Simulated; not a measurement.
# KP3: one candidate structure

Aim: relax KP3 from this start, A15 type (Pm-3n, No. 223), and see where it ends.

Program: an electronic-structure code. Level of theory: DFT PBE, scalar-relativistic, plane waves, PAW. These are calculated values, not measurements.

**1. The starting structure**

Symmetry: Pm-3n, No. 223, cubic system. Conventional cell: a = 5.678 Å, b = 5.678 Å, c = 5.678 Å, α = 90.00°, β = 90.00°, γ = 90.00°. K (site symmetry m-3) is surrounded by 12 P at 3.17 Å. Around P (site symmetry -4m2) lie 2 P at 2.84 Å and 4 K at 3.17 Å.

Coordinates:

```xyz
8
Lattice="5.6785 0.0000 0.0000 0.0000 5.6785 0.0000 0.0000 0.0000 5.6785" Properties=species:S:1:pos:R:3 pbc="T T T"
K     0.0000    0.0000    0.0000
K     2.8392    2.8392    2.8392
P     0.0000    2.8392    1.4196
P     0.0000    2.8392    4.2589
P     1.4196    0.0000    2.8392
P     4.2589    0.0000    2.8392
P     2.8392    4.2589    0.0000
P     2.8392    1.4196    0.0000
```

**2. Quick check of gap, pressure and forces**

input.yaml reads:

```yaml
crystal:
  lattice:
    - [5.678493334, 0.0, 0.0]
    - [0.0, 5.678493334, 0.0]
    - [0.0, 0.0, 5.678493334]
  atoms:
    - { symbol: K, position: [0.0, 0.0, 0.0] }
    - { symbol: K, position: [0.5, 0.5, 0.5] }
    - { symbol: P, position: [0.0, 0.5, 0.25] }
    - { symbol: P, position: [0.0, 0.5, 0.75] }
    - { symbol: P, position: [0.25, 0.0, 0.5] }
    - { symbol: P, position: [0.75, 0.0, 0.5] }
    - { symbol: P, position: [0.5, 0.75, 0.0] }
    - { symbol: P, position: [0.5, 0.25, 0.0] }
basis:
  ecutwfc: 420
kpoints:
  mp_grid: { grid: [4, 4, 4] }
hamiltonian:
  xc: pbe
scf:
  occupations: { method: gaussian, width: 0.1 }
  lower_state_search: "off"
output:
  forces: true
  stress: true
  eigenvalues: true
```

Started as:

```
$ dft run input.yaml --threads 1 --pin off --max-ram 2560MiB --backend cpu --events-out ev --progress --plain --runs-dir out
```

The log of the run, cut to the lines that bear on the results:

```text
Warning: RAYON_NUM_THREADS=1 ignored (pool sized by the plan → 1); use --threads N
[...]
Pseudopotentials: kind: paw
Pseudopotential: K, paw, valence charge 9, recommended cutoff 420 eV (normal), K.paw
Pseudopotential: P, paw, valence charge 5, recommended cutoff 420 eV (normal), P.paw
Functional definition: PBE
[...]
Crystal: 8 atoms, lattice volume = 183.105 Å³
Basis set: ecut = 420 eV, 3695 PW (Γ), exchange–correlation on 80×80×80 points (8 copies of the dense FFT grid, shifted against one another)
Bands: 32, of which v1, the nominal top of the filled ones, is band 24 counted from 1 (23 counted from 0)
Symmetry: 48 space group operations
Space group: Pm-3n (ITA 223), of the structure as read, at distance tolerance 5.7e-5 Å
[...]
Entropy (-TS):   -0.030992 eV (-3.874 meV/atom)
Fermi energy:    5.597561 eV
[...]
--- Forces (eV/Å), atoms counted from 1 ---
  atom   1  K      0.00000000     0.00000000     0.00000000
  atom   2  K      0.00000000    -0.00000000     0.00000000
  atom   3  P      0.00000000     0.00000000     0.00000000
  atom   4  P      0.00000000     0.00000000     0.00000000
  atom   5  P     -0.00000000    -0.00000000     0.00000000
  atom   6  P      0.00000000     0.00000000     0.00000000
  atom   7  P     -0.00000000     0.00000000     0.00000000
  atom   8  P      0.00000000    -0.00000000     0.00000000
[...]
--- Stress (GPa, compression-positive) ---
       -5.042263      -0.000000       0.000000
        0.000000      -5.042263       0.000000
        0.000000       0.000000      -5.042263
  P = ⅓ Tr σ = -5.0423 GPa (-50.423 kbar)
--- Band table (eV; the first three rows and the last of 10) ---
[...]
```

It took 6.7 s on 1 thread of Arm Neoverse V1, shared host; peak memory 0.38 GiB.

From the probe: pressure -5.0 GPa, largest force 0.00 eV/Å, gap on this mesh none (metal). With stress or forces this large, a rough relaxation on a coarse mesh goes ahead of the careful one.

**3. Coarse relaxation**

input.yaml: that of step 2 with these lines changed.

```diff
@@ -27 +27,6 @@
   eigenvalues: true
+relax:
+  adjacent_minimum: "off"
+  f_tol: 0.04
+  max_steps: 70
+  cell: { stress_tol: 0.4 }
```

Started as:

```
$ dft run input.yaml --threads 1 --pin off --max-ram 2560MiB --backend cpu --events-out ev --progress --plain --runs-dir out
```

The log of the run:

```text
Warning: RAYON_NUM_THREADS=1 ignored (pool sized by the plan → 1); use --threads N
Engine: dft, aarch64-unknown-linux-gnu
[... 4 set-up lines as earlier in the session ...]
  parameter kappa = 0.804
  parameter beta = 0.06672455060314922
  exchange = pbe_x(kappa = kappa, mu = beta*pi^2/3)
  correlation = pbe_c(beta = beta)
Crystal: 8 atoms, lattice volume = 183.105 Å³
Basis set: ecut = 420 eV, 3695 PW (Γ), exchange–correlation on 80×80×80 points (8 copies of the dense FFT grid, shifted against one another)
Bands: 32, of which v1, the nominal top of the filled ones, is band 24 counted from 1 (23 counted from 0)
[... 2 set-up lines as earlier in the session ...]
k-points: 10 of 64
Non-local potential: K, projectors of the file, l = 0: 3, l = 1: 2, l = 2: 2
Non-local potential: P, projectors of the file, l = 0: 2, l = 1: 2, l = 2: 2
PAW form: soft (Blöchl's): semilocal exchange-correlation on the pseudo side does not see the compensation charge
PAW one-centre angular grid: K, 110 points (default); XC on 64 Gauss nodes
PAW one-centre angular grid: P, 110 points (default); XC on 64 Gauss nodes
Initial density: superposition of atomic densities (neutral atoms: chi_scale 0, normalization atom), corrected by the library's trained network
Initial wavefunctions: pseudopotential atomic-orbital guess
Functional: x = pbe(κ = 0.804, μ = 0.2195149727645171), c = pbe(β = 0.06672455060314922)
SCF iter   1: F=—  HF=-7602.360984 eV  |F-HF|=—  |Δ(HF+E_count)|=         —  Δρ=2.44e-3  dr2=9.12e-3  ethr=1.77e-3  ⟨swp⟩=11.7  Hψ=4667  notcnv=0  defer=17
automatic band count: the SCF goes on with 40 bands, as 32 were too few: the levels above may hold too much charge
preconditioner: auto → Resta (q_TF=auto, 2.183 Å⁻¹)  ε∞=3.8  [insulator: Δε(μ)=0.259 eV  Ē_g=10.964 eV  σ=0.100 eV  W_gap=0.52  n_scr=26 (ndim 8)  ℏωp=18.2 eV  f_vac=0.000  D(μ)=6.33/eV (n_scr^D=56)  ε∞_Penn≈3.8]
SCF iter   2: F=—  HF=-7602.361008 eV  |F-HF|=—  |Δ(HF+E_count)|=   2.45e-5  Δρ=1.26e-3  dr2=2.58e-3  ethr=1.90e-5  ⟨swp⟩=1.8  Hψ=580  notcnv=0  defer=18
SCF iter   3: F=—  HF=-7602.361031 eV  |F-HF|=—  |Δ(HF+E_count)|=   2.23e-5  Δρ=1.33e-4  dr2=4.32e-5  ethr=5.38e-6  ⟨swp⟩=2.4  Hψ=514  notcnv=0  defer=18
SCF iter   4: F=—  HF=-7602.361021 eV  |F-HF|=—  |Δ(HF+E_count)|=   9.31e-6  Δρ=2.44e-5  dr2=1.24e-6  ethr=9.00e-8  ⟨swp⟩=2.9  Hψ=671  notcnv=0  defer=18
iter 5 did not close the SCF: its close was put off for the readings that it lacked (scf_convergence_deferred on its scf_iter line)
SCF iter   5: F=-7602.361021 eV  HF=-7602.361021 eV  |F-HF|=1.90e-8  |Δ(HF+E_count)|=   3.36e-7  Δρ=5.86e-6  dr2=4.67e-8  ethr=2.59e-9  ⟨swp⟩=2.0  Hψ=577  notcnv=0  defer=18
SCF iter   6: F=-7602.361021 eV  HF=-7602.361021 eV  |F-HF|=9.60e-10  |Δ(HF+E_count)|=   2.14e-8  Δρ=1.22e-6  dr2=2.29e-9  ethr=9.73e-11  ⟨swp⟩=11.3  Hψ=2312  notcnv=0
SCF 1 converged in 6 iterations: F = -7602.361021 eV  dr2 = 2.29e-9
relax step   1: F+E_penalty+E_count = -7602.36102110 eV  Δ(F+E_penalty+E_count) = +0.000e0 eV  max|allowed force component| = 4.008e-17 eV/Å  Δτ_max = 0.0000 Å  P = -5.042 GPa  Ω = 183.105 Å³  (6 SCF iters, dr2 threshold 1.00e-7 eV, accepted)
Crystal: 8 atoms, lattice volume = 159.715 Å³
Basis set: ecut = 420 eV, 3119 PW (Γ), exchange–correlation on 80×80×80 points (8 copies of the dense FFT grid, shifted against one another)
Bands: 40, of which v1, the nominal top of the filled ones, is band 24 counted from 1 (23 counted from 0)
Initial density: handed on by an earlier stage of this run
Initial wavefunctions: those handed on with the density
iter 1 solved again at ethr=2.88e-5 eV; its pass at ethr=3.10e-3 eV (dr2=1.38e-2 eV) is discarded
SCF iter   1: F=—  HF=-7602.787183 eV  |F-HF|=—  |Δ(HF+E_count)|=         —  Δρ=2.20e-3  dr2=1.43e-2  ethr=2.88e-5  ⟨swp⟩=2.6  Hψ=2485  notcnv=0
preconditioner: auto → Resta (q_TF=auto, 2.233 Å⁻¹)  ε∞=3.9  [insulator: Δε(μ)=0.248 eV  Ē_g=11.375 eV  σ=0.100 eV  W_gap=0.66  n_scr=26 (ndim 8)  ℏωp=19.5 eV  f_vac=0.000  D(μ)=8.45/eV (n_scr^D=80)  ε∞_Penn≈3.9]
SCF iter   2: F=—  HF=-7602.783351 eV  |F-HF|=—  |Δ(HF+E_count)|=   3.83e-3  Δρ=1.17e-3  dr2=3.99e-3  ethr=2.88e-5  ⟨swp⟩=2.1  Hψ=607  notcnv=0
SCF iter   3: F=—  HF=-7602.782076 eV  |F-HF|=—  |Δ(HF+E_count)|=   1.28e-3  Δρ=2.47e-4  dr2=9.67e-5  ethr=8.31e-6  ⟨swp⟩=2.1  Hψ=612  notcnv=0
SCF iter   4: F=—  HF=-7602.782095 eV  |F-HF|=—  |Δ(HF+E_count)|=   1.95e-5  Δρ=3.94e-5  dr2=1.68e-6  ethr=2.01e-7  ⟨swp⟩=2.3  Hψ=690  notcnv=0
iter 5 did not close the SCF: its close was put off for the readings that it lacked (scf_convergence_deferred on its scf_iter line)
SCF iter   5: F=-7602.782096 eV  HF=-7602.782096 eV  |F-HF|=2.20e-9  |Δ(HF+E_count)|=   3.68e-7  Δρ=4.73e-6  dr2=2.69e-8  ethr=3.50e-9  ⟨swp⟩=2.1  Hψ=648  notcnv=0
SCF iter   6: F=-7602.782096 eV  HF=-7602.782096 eV  |F-HF|=3.73e-10  |Δ(HF+E_count)|=   3.63e-9  Δρ=6.91e-7  dr2=3.68e-10  ethr=5.61e-11  ⟨swp⟩=7.5  Hψ=2168  notcnv=0
SCF 2 converged in 6 iterations: F = -7602.782096 eV  dr2 = 3.68e-10
relax step   2: F+E_penalty+E_count = -7602.78209579 eV  Δ(F+E_penalty+E_count) = -4.211e-1 eV  max|allowed force component| = 9.219e-17 eV/Å  Δτ_max = 0.0000 Å  P = -0.140 GPa  Ω = 159.715 Å³  energy of the carried Pulay correction = +2.024e-3 eV  (6 SCF iters, dr2 threshold 8.00e-7 eV, accepted)
Initial wavefunctions: pseudopotential atomic-orbital guess (no wavefunctions were taken with the density)
iter 1 solved again at ethr=3.43e-8 eV; its pass at ethr=3.10e-3 eV (dr2=1.64e-5 eV) is discarded
SCF iter   1: F=—  HF=-7602.781221 eV  |F-HF|=—  |Δ(HF+E_count)|=         —  Δρ=5.63e-5  dr2=5.28e-7  ethr=3.43e-8  ⟨swp⟩=4.7  Hψ=3983  notcnv=0
preconditioner: auto → Resta (q_TF=auto, 2.233 Å⁻¹)  ε∞=3.9  [insulator: Δε(μ)=0.253 eV  Ē_g=11.348 eV  σ=0.100 eV  W_gap=0.66  n_scr=26 (ndim 8)  ℏωp=19.5 eV  f_vac=0.000  D(μ)=8.41/eV (n_scr^D=80)  ε∞_Penn≈3.9]
SCF iter   2: F=—  HF=-7602.781233 eV  |F-HF|=—  |Δ(HF+E_count)|=   1.24e-5  Δρ=2.93e-5  dr2=1.38e-7  ethr=1.10e-9  ⟨swp⟩=3.1  Hψ=740  notcnv=0
iter 3 did not close the SCF: its close was put off for the readings that it lacked (scf_convergence_deferred on its scf_iter line)
SCF iter   3: F=-7602.781234 eV  HF=-7602.781234 eV  |F-HF|=1.19e-9  |Δ(HF+E_count)|=   1.12e-6  Δρ=9.31e-7  dr2=2.62e-10  ethr=2.88e-10  ⟨swp⟩=2.0  Hψ=662  notcnv=0
iter 4 did not close the SCF: its close was put off for the readings that it lacked (scf_convergence_deferred on its scf_iter line)
SCF iter   4: F=-7602.781234 eV  HF=-7602.781234 eV  |F-HF|=1.55e-11  |Δ(HF+E_count)|=   1.14e-9  Δρ=1.26e-7  dr2=7.50e-12  ethr=1.00e-12  ⟨swp⟩=2.1  Hψ=666  notcnv=0
iter 5 did not close the SCF: its close was put off for the readings that it lacked (scf_convergence_deferred on its scf_iter line)
SCF iter   5: F=-7602.781234 eV  HF=-7602.781234 eV  |F-HF|=3.64e-12  |Δ(HF+E_count)|=  2.00e-11  Δρ=2.39e-8  dr2=3.16e-13  ethr=1.00e-12  ⟨swp⟩=1.0  Hψ=400  notcnv=0
iter 6 did not close the SCF: its close was put off for the readings that it lacked (scf_convergence_deferred on its scf_iter line)
SCF iter   6: F=-7602.781234 eV  HF=-7602.781234 eV  |F-HF|=9.09e-13  |Δ(HF+E_count)|=  1.82e-12  Δρ=3.23e-9  dr2=1.12e-14  ethr=1.00e-12  ⟨swp⟩=1.0  Hψ=400  notcnv=0
SCF iter   7: F=-7602.781234 eV  HF=-7602.781234 eV  |F-HF|=1.82e-12  |Δ(HF+E_count)|=  1.82e-12  Δρ=5.66e-10  dr2=3.75e-16  ethr=1.00e-12  ⟨swp⟩=4.9  Hψ=1360  notcnv=0
SCF 3 converged in 7 iterations: F = -7602.781234 eV  dr2 = 3.75e-16
relax step   3: F+E_penalty+E_count = -7602.78123409 eV  Δ(F+E_penalty+E_count) = +8.617e-4 eV  max|allowed force component| = 9.125e-17 eV/Å  Δτ_max = 0.0000 Å  P = -0.151 GPa  Ω = 159.715 Å³  stress off target by 1.51e-1 GPa  SCF on the basis re-selected at this cell (its energy is not comparable with the rows above)  (7 SCF iters)
basis re-selected at this cell: Δ(F+E_penalty+E_count) = +8.617e-4 eV, ΔP = -0.011 GPa vs the last step (what re-selecting the basis moved, of the pressure what is left beyond the Pulay correction that the steps carried, after the strain that the cell walked since its last selection, with what the two solves' SCF thresholds leave and, on support functions, any second-order correction that the steps lacked; it is no measure of the basis error at this ecutwfc). This SCF's stress stands 1.51e-1 GPa from its target on what of the cell is left free (relax.cell.stress_tol is 4.00e-1 GPa) and its largest allowed force component is 9.13e-17 eV/Å (relax.f_tol is 4.00e-2 eV/Å): within both
SCF converged after 7 iterations
Free energy (F): -7602.781234 eV
Harris-Foulkes:  -7602.781234 eV  (|F-HF|=1.82e-12)
Internal energy: -7602.739197 eV  (E = F + TS)
E sigma→0 (E₀):  -7602.760216 eV
Entropy (-TS):   -0.042037 eV (-5.255 meV/atom)
Fermi energy:    7.216384 eV
--- Per-component energies (eV) ---
  E_band       = -83.253748
  E_kinetic    = 912.977275
  E_local      = -1239.481246  (includes V_loc(G=0)·N_el)
  E_nonlocal   = 228.723689
  E_hartree    = 399.965610
  E_xc         = -629.292895
  E_vxc        = -681.910981  (∫ρ·V_xc dr)
  E_paw        = -4979.702168  (= ΣΔE_a)
  E_vpaw       = -103.493721  (= ΣTr[D̂ρ^β])
  E_aug_tail   = 0.000015  (compensation charges beyond the density's cutoff)
  E_ewald      = -2295.929477
  E_smearing   = -0.042037  (= −TS)
  E_closure    = 0.000000  (closes the sum)
  Σ components = -7602.781234   (vs F -7602.781234, Δ=0.00e0)
--- Forces (eV/Å), atoms counted from 1 ---
  atom   1  K     -0.00000000    -0.00000000     0.00000000
  atom   2  K      0.00000000     0.00000000     0.00000000
  atom   3  P     -0.00000000     0.00000000     0.00000000
  atom   4  P      0.00000000    -0.00000000     0.00000000
  atom   5  P      0.00000000    -0.00000000    -0.00000000
  atom   6  P     -0.00000000     0.00000000     0.00000000
  atom   7  P      0.00000000    -0.00000000    -0.00000000
  atom   8  P     -0.00000000     0.00000000     0.00000000
  max |Σ_I F_I| component: 5.46e-17 eV/Å
--- Stress (GPa, compression-positive) ---
       -0.151116       0.000000       0.000000
        0.000000      -0.151116      -0.000000
        0.000000      -0.000000      -0.151116
  P = ⅓ Tr σ = -0.1511 GPa (-1.511 kbar)
--- Band table (eV; the first three rows and the last of 10) ---
  k-point 0: bands = ["-21.8849", "-21.8708", "-5.7696", "-5.7696", "-5.7696", "-5.5787", "-5.5787", "-5.5787", "-5.1257", "-3.0339", "-3.0339", "-0.5507", "-0.5507", "-0.5507", "2.7707", "2.7707", "3.7670", "3.9575", "3.9575", "3.9575", "5.6921", "5.6921", "5.6921", "7.7069", "7.7069", "7.7069", "8.0455", "8.0455", "8.0455", "12.4346", "12.4346", "12.4346", "13.4620", "13.4620", "13.4620", "13.6475", "13.6757", "14.5090", "14.6053", "14.6053"]
  k-point 1: bands = ["-21.8824", "-21.8724", "-5.8971", "-5.8873", "-5.7350", "-5.7350", "-5.5991", "-5.5991", "-4.5559", "-3.1307", "-2.7924", "-1.2151", "-0.5973", "-0.5973", "2.6060", "2.8577", "3.6542", "3.6542", "4.5160", "5.0759", "5.9306", "6.1164", "6.1164", "6.8237", "7.5196", "7.8077", "7.8077", "8.1510", "8.1510", "10.3417", "12.3458", "12.3519", "12.3519", "14.1474", "14.1474", "14.2158", "14.5205", "14.6308", "14.7231", "14.7231"]
  k-point 2: bands = ["-21.8770", "-21.8770", "-6.0280", "-6.0280", "-5.6692", "-5.6692", "-5.6505", "-5.6505", "-3.7119", "-3.7119", "-2.1415", "-2.1415", "-0.6439", "-0.6439", "2.7678", "2.7678", "3.4399", "3.4399", "5.6607", "5.6607", "6.4605", "6.4605", "6.6048", "6.6048", "7.3746", "7.3746", "7.5427", "7.5427", "8.7733", "8.7733", "12.2703", "12.2703", "12.6391", "12.6391", "13.4842", "13.4842", "14.9810", "14.9810", "15.2191", "15.2191"]
  k-point 9: bands = ["-21.8752", "-21.8752", "-5.8644", "-5.8644", "-5.8644", "-5.8644", "-5.8644", "-5.8644", "-2.3526", "-2.3526", "-2.3526", "-2.3526", "-2.3526", "-2.3526", "3.3788", "3.3788", "6.2954", "6.2954", "6.2954", "6.2954", "6.2954", "6.2954", "7.2680", "7.2680", "7.2680", "7.2680", "7.2680", "7.2680", "7.3146", "7.3146", "7.3146", "7.3146", "14.3681", "14.3681", "14.3681", "14.3681", "14.3681", "14.3681", "15.6241", "15.6241"]
--- Relaxed structure (2 steps of the walk, 2 accepted, 1 SCFs on fresh bases) ---
  F+E_penalty+E_count = -7602.78123409 eV   max|allowed force component| = 9.125e-17 eV/Å   (the final SCF, on the basis selected at the relaxed cell)
  cell:  # Å, volume = 159.7152 Å³
    - [5.4256123055028, -3.59506922952284e-33, 7.703719777548943e-34]
    - [-3.59506922952284e-33, 5.4256123055028, 5.135813185032629e-34]
    - [2.8246972517679455e-33, 5.135813185032629e-34, 5.4256123055028]
  atoms:
    - { symbol: K, position: [-6.217972544880568e-34, 6.783242776233344e-35, -4.380844292984036e-35] }
    - { symbol: K, position: [0.49999999999999994, 0.49999999999999994, 0.49999999999999994] }
    - { symbol: P, position: [2.826351156763895e-34, 0.49999999999999994, 0.24999999999999997] }
    - { symbol: P, position: [-4.4091078045516745e-34, 0.49999999999999994, 0.75] }
    - { symbol: P, position: [0.24999999999999997, 2.0349728328700037e-34, 0.49999999999999994] }
    - { symbol: P, position: [0.75, 2.2610809254111045e-35, 0.49999999999999994] }
    - { symbol: P, position: [0.49999999999999994, 0.75, 1.4131755783819607e-36] }
    - { symbol: P, position: [0.49999999999999994, 0.24999999999999997, 1.4131755783819393e-36] }
```

Wall time 19 s (1 thread of Arm Neoverse V1, shared host); peak memory 0.38 GiB.

Step by step:

```
step  E - E(step 1) (eV/cell)  largest force component (eV/Å)  pressure (GPa)  volume (Å³)
   1                   0.0000                          0.0000           -5.04       183.10
   2                  -0.4211                          0.0000           -0.14       159.72
   3                  -0.4202                          0.0000           -0.15       159.72
```

Step 1 is the start. Step 3 repeats the geometry before it on a plane-wave basis chosen anew for that cell, so its energy need not be comparable with the rows above.

|  | before | after | change |
| --- | --- | --- | --- |
| a (Å) | 5.678 | 5.426 | -4.5 % |
| b (Å) | 5.678 | 5.426 | -4.5 % |
| c (Å) | 5.678 | 5.426 | -4.5 % |
| volume (Å³/atom) | 22.89 | 19.96 | -12.8 % |
| shortest distance (Å) | 2.839 | 2.713 | -4.5 % |
| space group (0.01 Å) | Pm-3n | Pm-3n | same |

Forces and stress were held to the start's 48 operations: a distortion of lower symmetry was not tested.

[end of part 1 of 3]
